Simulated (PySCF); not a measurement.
# From one method to the next for BBr⁺, part 2 of 2

PySCF 2.14.0; each run moves one setting of the base script, with the edits that it forces.

## Step 7: Geometry optimisation

Edit 5 changes step after the SCF: tddft → optimize.

The input, input.py:

```python
from pyscf import gto, scf
from pyscf.geomopt.geometric_solver import optimize

mol = gto.M(
    atom='B 0 0 0; Br 0 0 1.827',
    basis='6-31g*',
    charge=1,
    spin=1,
    symmetry=True,
    verbose=4,
)
mf = scf.UHF(mol)
mf = mf.density_fit(auxbasis='def2-universal-jkfit')
mf.kernel()
mol_eq = optimize(mf, maxsteps=30)
print('optimised geometry (angstrom)')
print(mol_eq.tostring('raw'))
print('orbital energies (hartree):', [e[max(0, n-3):n+3].round(4) for e, n in zip(mf.mo_energy, mol.nelec)])
```

Started as:

```console
> OMP_NUM_THREADS=1 python input.py
```

The log of the run:

```text
[lines on the frontier levels of each cycle are left out]
[... 49 set-up lines left out, the same as in an earlier log ...]
init E= -2595.79019009505

cycle= 1 E= -2596.29800027976  delta_E= -0.508  |g|= 0.294  |ddm|= 1.09
cycle= 2 E= -2596.37736545509  delta_E= -0.0794  |g|= 0.153  |ddm|= 0.697
cycle= 3 E= -2596.39618611065  delta_E= -0.0188  |g|= 0.0514  |ddm|= 0.202
cycle= 4 E= -2596.4000545246  delta_E= -0.00387  |g|= 0.0254  |ddm|= 0.11
cycle= 5 E= -2596.40116363799  delta_E= -0.00111  |g|= 0.0105  |ddm|= 0.0588
cycle= 6 E= -2596.40148600435  delta_E= -0.000322  |g|= 0.00534  |ddm|= 0.036
cycle= 7 E= -2596.4015907681  delta_E= -0.000105  |g|= 0.00255  |ddm|= 0.0233
cycle= 8 E= -2596.40162082735  delta_E= -3.01e-05  |g|= 0.001  |ddm|= 0.0145
cycle= 9 E= -2596.40162607197  delta_E= -5.24e-06  |g|= 0.000448  |ddm|= 0.00564
cycle= 10 E= -2596.4016271361  delta_E= -1.06e-06  |g|= 0.000164  |ddm|= 0.00272
cycle= 11 E= -2596.4016272551  delta_E= -1.19e-07  |g|= 2.86e-05  |ddm|= 0.00108
cycle= 12 E= -2596.40162725691  delta_E= -1.81e-09  |g|= 7.29e-06  |ddm|= 0.000114
cycle= 13 E= -2596.40162725698  delta_E= -7.37e-11  |g|= 2.72e-06  |ddm|= 1.88e-05
Extra cycle  E= -2596.401627257  delta_E= -1.82e-11  |g|= 1.57e-06  |ddm|= 5.37e-06
converged SCF energy = -2596.401627257  <S^2> = 0.76486156  2S+1 = 2.0148068
Create scanner for <class 'pyscf.df.grad.uhf.Gradients'>
Create scanner for <class 'pyscf.df.df_jk.DFSymAdaptedUHF'>
input.py

Current date and time:

#|     Arguments passed to driver run_optimizer():      |#
logIni                    <dir>
maxiter                   30
----------------------------------------------------------
Custom engine selected.
Bonds will be generated from interatomic distances less than 1.20 times sum of covalent radii
6 internal coordinates being used (instead of 6 Cartesians)
Internal coordinate system (atoms numbered from 1):
Distance 1-2
Translation-X 1-2
Translation-Y 1-2
Translation-Z 1-2
Rotation-A 1-2
Rotation-B 1-2
Rotation-C 1-2
> ===== Optimization Info: ====
> Job type: Energy minimization
> Maximum number of optimization cycles: 30
> Initial / maximum trust radius (Angstrom): 0.100 / 0.300
> Convergence Criteria:
> Will converge when all 5 criteria are reached:
>  |Delta-E| < 1.00e-06
>  RMS-Grad  < 3.00e-04
>  Max-Grad  < 4.50e-04
>  RMS-Disp  < 1.20e-03
>  Max-Disp  < 1.80e-03
> === End Optimization Info ===

Geometry optimization cycle 1
Cartesian coordinates (Angstrom)
 Atom        New coordinates             dX        dY        dZ
   B   0.000000   0.000000   0.000000    0.000000  0.000000  0.000000
  Br   0.000000   0.000000   1.827000    0.000000  0.000000  0.000000

WARN: Mole.unit (angstrom) is changed to Bohr

New geometry
   1 B      0.000000000000   0.000000000000   0.000000000000 AA    0.000000000000   0.000000000000   0.000000000000 Bohr
   2 Br     0.000000000000   0.000000000000   1.827000000000 AA    0.000000000000   0.000000000000   3.452529629580 Bohr

******** <class 'pyscf.scf.hf.DFSymAdaptedUHF_Scanner'> ********
method = DFSymAdaptedUHF_Scanner
initial guess = minao
damping factor = 0
level_shift factor = 0
DIIS = <class 'pyscf.scf.diis.CDIIS'>
diis_start_cycle = 1
diis_space = 8
diis_damp = 0
SCF conv_tol = 1e-09
SCF conv_tol_grad = None
SCF max_cycles = 50
direct_scf = False
number electrons alpha = 20  beta = 19
Freeze 0 electrons in irreps []
    39 free electrons in irreps A1 E1x E1y E2x E2y
Set gradient conv threshold to 3.16228e-05
******** <class 'pyscf.df.df.DF'> ********
auxbasis = def2-universal-jkfit
init E= -2596.401627257
cycle= 1 E= -2596.401627257  delta_E=    0  |g|= 8.24e-07  |ddm|= 3.33e-06
Extra cycle  E= -2596.401627257  delta_E= -1.82e-12  |g|= 5.07e-07  |ddm|= 1.63e-06
converged SCF energy = -2596.401627257  <S^2> = 0.7648614  2S+1 = 2.0148066

******** <class 'pyscf.grad.rhf.Gradients_Scanner'> for <class 'pyscf.scf.hf.DFSymAdaptedUHF_Scanner'> ********
unit = Eh/Bohr
--------------- DFSymAdaptedUHF_Scanner gradients ---------------
         x                y                z
0 B     0.0000000000     0.0000000000    -0.0408171949
1 Br     0.0000000000     0.0000000000     0.0408171949
----------------------------------------------
cycle 1: E = -2596.40162726  dE = -2596.4  norm(grad) = 0.0577242
Step    0 : Gradient = 4.082e-02/4.082e-02 (rms/max) Energy = -2596.4016272570
Hessian Eigenvalues: 5.00000e-02 5.00000e-02 5.00000e-02 ... 5.00000e-02 5.00000e-02 2.41001e-01

Geometry optimization cycle 2
Cartesian coordinates (Angstrom)
 Atom        New coordinates             dX        dY        dZ
   B   0.000000   0.000000   0.044812    0.000000  0.000000  0.044812
  Br   0.000000   0.000000   1.782188    0.000000  0.000000 -0.044812
New geometry
   1 B      0.000000000000   0.000000000000   0.044812029571 AA    0.000000000000   0.000000000000   0.084682462976 Bohr
   2 Br     0.000000000000   0.000000000000   1.782187970446 AA    0.000000000000   0.000000000000   3.367847166638 Bohr

******** <class 'pyscf.scf.hf.DFSymAdaptedUHF_Scanner'> ********
method = DFSymAdaptedUHF_Scanner
initial guess = minao
damping factor = 0
level_shift factor = 0
DIIS = <class 'pyscf.scf.diis.CDIIS'>
diis_start_cycle = 1
diis_space = 8
diis_damp = 0
SCF conv_tol = 1e-09
SCF conv_tol_grad = None
SCF max_cycles = 50
direct_scf = False
number electrons alpha = 20  beta = 19
Freeze 0 electrons in irreps []
    39 free electrons in irreps A1 E1x E1y E2x E2y
Set gradient conv threshold to 3.16228e-05
******** <class 'pyscf.df.df.DF'> ********
auxbasis = def2-universal-jkfit
init E= -2596.49287002655
cycle= 1 E= -2596.40403359215  delta_E= 0.0888  |g|= 0.024  |ddm|= 0.0738
cycle= 2 E= -2596.40454148278  delta_E= -0.000508  |g|= 0.0095  |ddm|= 0.0462
cycle= 3 E= -2596.40460016097  delta_E= -5.87e-05  |g|= 0.00385  |ddm|= 0.0106
cycle= 4 E= -2596.40462498607  delta_E= -2.48e-05  |g|= 0.00209  |ddm|= 0.00768
cycle= 5 E= -2596.40463962106  delta_E= -1.46e-05  |g|= 0.000922  |ddm|= 0.00861
cycle= 6 E= -2596.40464281397  delta_E= -3.19e-06  |g|= 0.000498  |ddm|= 0.00413
cycle= 7 E= -2596.404643722  delta_E= -9.08e-07  |g|= 0.000289  |ddm|= 0.00183
cycle= 8 E= -2596.40464415521  delta_E= -4.33e-07  |g|= 9.39e-05  |ddm|= 0.0018
cycle= 9 E= -2596.40464419646  delta_E= -4.13e-08  |g|= 2.99e-05  |ddm|= 0.000572
cycle= 10 E= -2596.4046441993  delta_E= -2.83e-09  |g|= 8.03e-06  |ddm|= 0.000152
cycle= 11 E= -2596.40464419946  delta_E= -1.66e-10  |g|= 9.13e-07  |ddm|= 4.14e-05
Extra cycle  E= -2596.40464419946  delta_E= -9.09e-13  |g|= 4.15e-07  |ddm|= 2.84e-06
converged SCF energy = -2596.40464419946  <S^2> = 0.7667652  2S+1 = 2.0166955

******** <class 'pyscf.grad.rhf.Gradients_Scanner'> for <class 'pyscf.scf.hf.DFSymAdaptedUHF_Scanner'> ********
unit = Eh/Bohr
--------------- DFSymAdaptedUHF_Scanner gradients ---------------
         x                y                z
0 B     0.0000000000     0.0000000000     0.0093504350
1 Br     0.0000000000     0.0000000000    -0.0093504350
----------------------------------------------
cycle 2: E = -2596.4046442  dE = -0.00301694  norm(grad) = 0.0132235
Step    1 : Displace = 4.481e-02/4.481e-02 (rms/max) Trust = 1.000e-01 (=) Grad = 9.350e-03/9.350e-03 (rms/max) E (change) = -2596.4046441995 (-3.017e-03) Quality = 0.873
Hessian Eigenvalues: 5.00000e-02 5.00000e-02 5.00000e-02 ... 5.00000e-02 5.00000e-02 2.96210e-01

Geometry optimization cycle 3
Cartesian coordinates (Angstrom)
 Atom        New coordinates             dX        dY        dZ
   B   0.000000   0.000000   0.036460    0.000000  0.000000 -0.008352
  Br   0.000000   0.000000   1.790540    0.000000  0.000000  0.008352
New geometry
   1 B      0.000000000000   0.000000000000   0.036459791880 AA    0.000000000000   0.000000000000   0.068899021212 Bohr
   2 Br     0.000000000000   0.000000000000   1.790540208195 AA    0.000000000000   0.000000000000   3.383630608510 Bohr

******** <class 'pyscf.scf.hf.DFSymAdaptedUHF_Scanner'> ********
method = DFSymAdaptedUHF_Scanner
initial guess = minao
damping factor = 0
level_shift factor = 0
DIIS = <class 'pyscf.scf.diis.CDIIS'>
diis_start_cycle = 1
diis_space = 8
diis_damp = 0
SCF conv_tol = 1e-09
SCF conv_tol_grad = None
SCF max_cycles = 50
direct_scf = False
number electrons alpha = 20  beta = 19
Freeze 0 electrons in irreps []
    39 free electrons in irreps A1 E1x E1y E2x E2y
Set gradient conv threshold to 3.16228e-05
******** <class 'pyscf.df.df.DF'> ********
auxbasis = def2-universal-jkfit
init E= -2596.38784037328
cycle= 1 E= -2596.40473683471  delta_E= -0.0169  |g|= 0.00465  |ddm|= 0.0141
cycle= 2 E= -2596.40475512314  delta_E= -1.83e-05  |g|= 0.00185  |ddm|= 0.0092
cycle= 3 E= -2596.40475702509  delta_E= -1.9e-06  |g|= 0.000706  |ddm|= 0.00194
cycle= 4 E= -2596.40475774956  delta_E= -7.24e-07  |g|= 0.000371  |ddm|= 0.00128
cycle= 5 E= -2596.40475820209  delta_E= -4.53e-07  |g|= 0.00017  |ddm|= 0.00146
cycle= 6 E= -2596.40475830784  delta_E= -1.06e-07  |g|= 8.98e-05  |ddm|= 0.000761
cycle= 7 E= -2596.4047583369  delta_E= -2.91e-08  |g|= 5.16e-05  |ddm|= 0.000329
cycle= 8 E= -2596.40475835127  delta_E= -1.44e-08  |g|= 1.68e-05  |ddm|= 0.000329
cycle= 9 E= -2596.40475835263  delta_E= -1.37e-09  |g|= 5.57e-06  |ddm|= 0.000103
cycle= 10 E= -2596.40475835274  delta_E= -1.05e-10  |g|= 1.6e-06  |ddm|= 2.84e-05
Extra cycle  E= -2596.40475835274  delta_E= -9.09e-13  |g|= 9.33e-07  |ddm|= 3.54e-06
converged SCF energy = -2596.40475835274  <S^2> = 0.76640343  2S+1 = 2.0163367

******** <class 'pyscf.grad.rhf.Gradients_Scanner'> for <class 'pyscf.scf.hf.DFSymAdaptedUHF_Scanner'> ********
unit = Eh/Bohr
--------------- DFSymAdaptedUHF_Scanner gradients ---------------
         x                y                z
0 B     0.0000000000     0.0000000000    -0.0019543258
1 Br     0.0000000000     0.0000000000     0.0019543258
----------------------------------------------
cycle 3: E = -2596.40475835  dE = -0.000114153  norm(grad) = 0.00276383
Step    2 : Displace = 8.352e-03/8.352e-03 (rms/max) Trust = 1.414e-01 (+) Grad = 1.954e-03/1.954e-03 (rms/max) E (change) = -2596.4047583527 (-1.142e-04) Quality = 0.773
Hessian Eigenvalues: 5.00000e-02 5.00000e-02 5.00000e-02 ... 5.00000e-02 5.00000e-02 3.58121e-01

Geometry optimization cycle 4
Cartesian coordinates (Angstrom)
 Atom        New coordinates             dX        dY        dZ
   B   0.000000   0.000000   0.037904    0.000000  0.000000  0.001444
  Br   0.000000   0.000000   1.789096    0.000000  0.000000 -0.001444
New geometry
   1 B      0.000000000000   0.000000000000   0.037903696275 AA    0.000000000000   0.000000000000   0.071627605068 Bohr
   2 Br     0.000000000000   0.000000000000   1.789096303838 AA    0.000000000000   0.000000000000   3.380902024725 Bohr

******** <class 'pyscf.scf.hf.DFSymAdaptedUHF_Scanner'> ********
method = DFSymAdaptedUHF_Scanner
initial guess = minao
damping factor = 0
level_shift factor = 0
DIIS = <class 'pyscf.scf.diis.CDIIS'>
diis_start_cycle = 1
diis_space = 8
diis_damp = 0
SCF conv_tol = 1e-09
SCF conv_tol_grad = None
SCF max_cycles = 50
direct_scf = False
number electrons alpha = 20  beta = 19
Freeze 0 electrons in irreps []
    39 free electrons in irreps A1 E1x E1y E2x E2y
Set gradient conv threshold to 3.16228e-05
******** <class 'pyscf.df.df.DF'> ********
auxbasis = def2-universal-jkfit
init E= -2596.40767585676
cycle= 1 E= -2596.40476324782  delta_E= 0.00291  |g|= 0.000799  |ddm|= 0.00243
cycle= 2 E= -2596.40476379052  delta_E= -5.43e-07  |g|= 0.000317  |ddm|= 0.00157
cycle= 3 E= -2596.40476384786  delta_E= -5.73e-08  |g|= 0.000122  |ddm|= 0.000336
cycle= 4 E= -2596.40476387013  delta_E= -2.23e-08  |g|= 6.47e-05  |ddm|= 0.000225
cycle= 5 E= -2596.40476388393  delta_E= -1.38e-08  |g|= 2.94e-05  |ddm|= 0.000257
cycle= 6 E= -2596.40476388711  delta_E= -3.18e-09  |g|= 1.56e-05  |ddm|= 0.000132
cycle= 7 E= -2596.40476388799  delta_E= -8.78e-10  |g|= 8.98e-06  |ddm|= 5.7e-05
Extra cycle  E= -2596.40476388818  delta_E= -1.96e-10  |g|= 6.61e-06  |ddm|= 1.84e-05
converged SCF energy = -2596.40476388818  <S^2> = 0.7664512  2S+1 = 2.0163841

******** <class 'pyscf.grad.rhf.Gradients_Scanner'> for <class 'pyscf.scf.hf.DFSymAdaptedUHF_Scanner'> ********
unit = Eh/Bohr
--------------- DFSymAdaptedUHF_Scanner gradients ---------------
         x                y                z
0 B     0.0000000000     0.0000000000    -0.0000687248
1 Br     0.0000000000     0.0000000000     0.0000687248
----------------------------------------------
cycle 4: E = -2596.40476389  dE = -5.53544e-06  norm(grad) = 9.71916e-05
Step    3 : Displace = 1.444e-03/1.444e-03 (rms/max) Trust = 2.000e-01 (+) Grad = 6.872e-05/6.872e-05 (rms/max) E (change) = -2596.4047638882 (-5.535e-06) Quality = 1.038
Hessian Eigenvalues: 5.00000e-02 5.00000e-02 5.00000e-02 ... 5.00000e-02 5.00000e-02 3.45527e-01

Geometry optimization cycle 5
Cartesian coordinates (Angstrom)
 Atom        New coordinates             dX        dY        dZ
   B   0.000000   0.000000   0.037956    0.000000  0.000000  0.000053
  Br   0.000000   0.000000   1.789044    0.000000  0.000000 -0.000053
New geometry
   1 B      0.000000000000   0.000000000000   0.037956322527 AA    0.000000000000   0.000000000000   0.071727054271 Bohr
   2 Br     0.000000000000   0.000000000000   1.789043677625 AA    0.000000000000   0.000000000000   3.380802575595 Bohr

******** <class 'pyscf.scf.hf.DFSymAdaptedUHF_Scanner'> ********
method = DFSymAdaptedUHF_Scanner
initial guess = minao
damping factor = 0
level_shift factor = 0
DIIS = <class 'pyscf.scf.diis.CDIIS'>
diis_start_cycle = 1
diis_space = 8
diis_damp = 0
SCF conv_tol = 1e-09
SCF conv_tol_grad = None
SCF max_cycles = 50
direct_scf = False
number electrons alpha = 20  beta = 19
Freeze 0 electrons in irreps []
    39 free electrons in irreps A1 E1x E1y E2x E2y
Set gradient conv threshold to 3.16228e-05
******** <class 'pyscf.df.df.DF'> ********
auxbasis = def2-universal-jkfit
init E= -2596.40487014523
cycle= 1 E= -2596.40476389427  delta_E= 0.000106  |g|= 3.01e-05  |ddm|= 9.11e-05
cycle= 2 E= -2596.40476389511  delta_E= -8.39e-10  |g|= 1.3e-05  |ddm|= 6e-05
Extra cycle  E= -2596.40476389528  delta_E= -1.63e-10  |g|= 7.68e-06  |ddm|= 1.94e-05
converged SCF energy = -2596.40476389528  <S^2> = 0.76645867  2S+1 = 2.0163915

******** <class 'pyscf.grad.rhf.Gradients_Scanner'> for <class 'pyscf.scf.hf.DFSymAdaptedUHF_Scanner'> ********
unit = Eh/Bohr
--------------- DFSymAdaptedUHF_Scanner gradients ---------------
         x                y                z
0 B     0.0000000000     0.0000000000     0.0000012197
1 Br     0.0000000000     0.0000000000    -0.0000012197
----------------------------------------------
cycle 5: E = -2596.4047639  dE = -7.09451e-09  norm(grad) = 1.72495e-06
Step    4 : Displace = 5.263e-05/5.263e-05 (rms/max) Trust = 2.828e-01 (+) Grad = 1.220e-06/1.220e-06 (rms/max) E (change) = -2596.4047638953 (-7.095e-09) Quality = 1.038
Hessian Eigenvalues: 5.00000e-02 5.00000e-02 5.00000e-02 ... 5.00000e-02 5.00000e-02 3.45527e-01
Converged! =D

    #| If this code has benefited your research, please support us by citing: |#
    #| Wang, L.-P.; Song, C.C. (2016) "Geometry optimization made simple with |#
    #| translation and rotation coordinates", J. Chem, Phys. 144, 214108.     |#
    #|                                     |#
optimised geometry (angstrom)
B           0.00000000        0.00000000        0.03795632
Br          0.00000000        0.00000000        1.78904368
orbital energies (hartree): [array([-0.7706, -0.7227, -0.7227, -0.236 , -0.236 , -0.0397]), array([-0.8767, -0.7268, -0.7268, -0.2683, -0.1775, -0.1775])]
```

It took 2.3 s on 1 thread of AMD EPYC 9R45, shared host.

Result: at the starting geometry E(SCF) = -2596.401627 Eh (no change), 13 cycles, ⟨S²⟩ = 0.765, optimised bond 1.751 Å in 5 steps; the optimisation lowers the energy by 0.085 eV.

The steps of the relaxation:

```
step  energy from step 1 (hartree)
   1                      0.000000
   2                     -0.003017
   3                     -0.003131
   4                     -0.003137
   5                     -0.003137
```

The bond:

```
  bond  before (Å)  after (Å)  change (Å)
B1–Br2       1.827      1.751      -0.076
```

## Step 8: All runs together

What follows sums up all 2 parts.

```
                  run  E(SCF) (hartree)  from base (eV)  cycles  gap, α spin (eV)                                                after the SCF
                 base      -2596.401627               0      13             13.24                                    lowest root found 4.38 eV
              CCSD(T)      -2596.401627          0.0000      13             13.24                                CCSD(T) correlation -9.149 eV
                 CISD      -2596.401627          0.0000      13             13.24                      CISD correlation -7.523 eV, core frozen
                 ROHF      -2596.399827         +0.0490      10               n/a                                    lowest root found 4.72 eV
               EOM-EE      -2596.401627          0.0000      13             13.24  CCSD correlation -8.106 eV, core frozen, first root 4.63 eV
geometry optimisation      -2596.401627          0.0000      13             13.24                                      bond 1.751 Å, -0.085 eV
```

SCF columns refer to the geometry typed in the script.

Wall time on 1 thread of AMD EPYC 9R45, shared host, start-up included: base 3.6 s; CCSD(T) 9 s; CISD 0.75 s; ROHF 3.9 s; EOM-EE 17 s; geometry optimisation 2.3 s.

In words: The dearest run is “EOM-EE”, at 17 s against 3.6 s.
